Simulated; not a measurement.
# AlClH2Se, SMILES [Cl][AlH][SeH]: an active-space calculation

Program: an electronic-structure code, Python API.

The cells in order, each with its output:

```python
import warnings

import dft as az

GEOMETRY = '''
Cl   -2.25860   -0.16230   -0.94390
Al   -0.47200   -0.43410    0.22980
Se    1.03420    1.38670    0.55470
H    -0.07950   -1.85800    0.84800
H     1.82580    0.99410   -0.72990
'''
```

```python
warnings.simplefilter('ignore', az.DeckWarning)
```

```python
system = az.Crystal.molecule()
for line in GEOMETRY.strip().splitlines():
    symbol, *xyz = line.split()
    system = system.atom(symbol, [float(v) for v in xyz])
```

```python
job = (
    system.calculation()
    .basis(gaussian='def2-SVP')
    .correlation(active_electrons=4, active_orbitals=4)
)
for method in [None, 'sc_nevpt2']:
    rep = (job if method is None else job.correlation(method)).run(threads=1, backend='cpu').report
    space = rep['configurations']
    state = space['states'][0]
    print(method or 'casscf', f'total {rep["free_energy_ev"] / 27.211386246:.6f} Ha, active-space state {state["energy"]["hartree"]:.6f} Ha, mean field {rep["reference_energy_ev"] / 27.211386246:.6f} Ha')
    print('  determinants', state['n_determinants'], ' natural occupations', [round(n, 3) for n in space['natural_occupations']])
print('effectively unpaired electrons, sum of min(n, 2 - n):', round(sum(min(n, 2 - n) for n in space['natural_occupations']), 3))
```

    casscf total -3102.043607 Ha, active-space state -3102.043607 Ha, mean field -3102.010683 Ha
      determinants 36  natural occupations [1.976, 1.963, 0.037, 0.024]
    sc_nevpt2 total -3102.438152 Ha, active-space state -3102.043601 Ha, mean field -3102.010683 Ha
      determinants 36  natural occupations [1.976, 1.963, 0.037, 0.024]
    effectively unpaired electrons, sum of min(n, 2 - n): 0.121

Total energies depend on the basis set; only differences at equal settings carry meaning. The geometry is a force-field or estimated start, not a minimum of this method, and the basis set is short of its limit. The active space starts as a window about the frontier orbitals and is then optimised, not chosen by chemistry. It ran for 18 s on 1 thread of Intel(R) Xeon(R) Platinum 8259CL CPU @ 2.50GHz (Skylake/Cascade Lake) (shared host), peak memory 0.25 GiB.
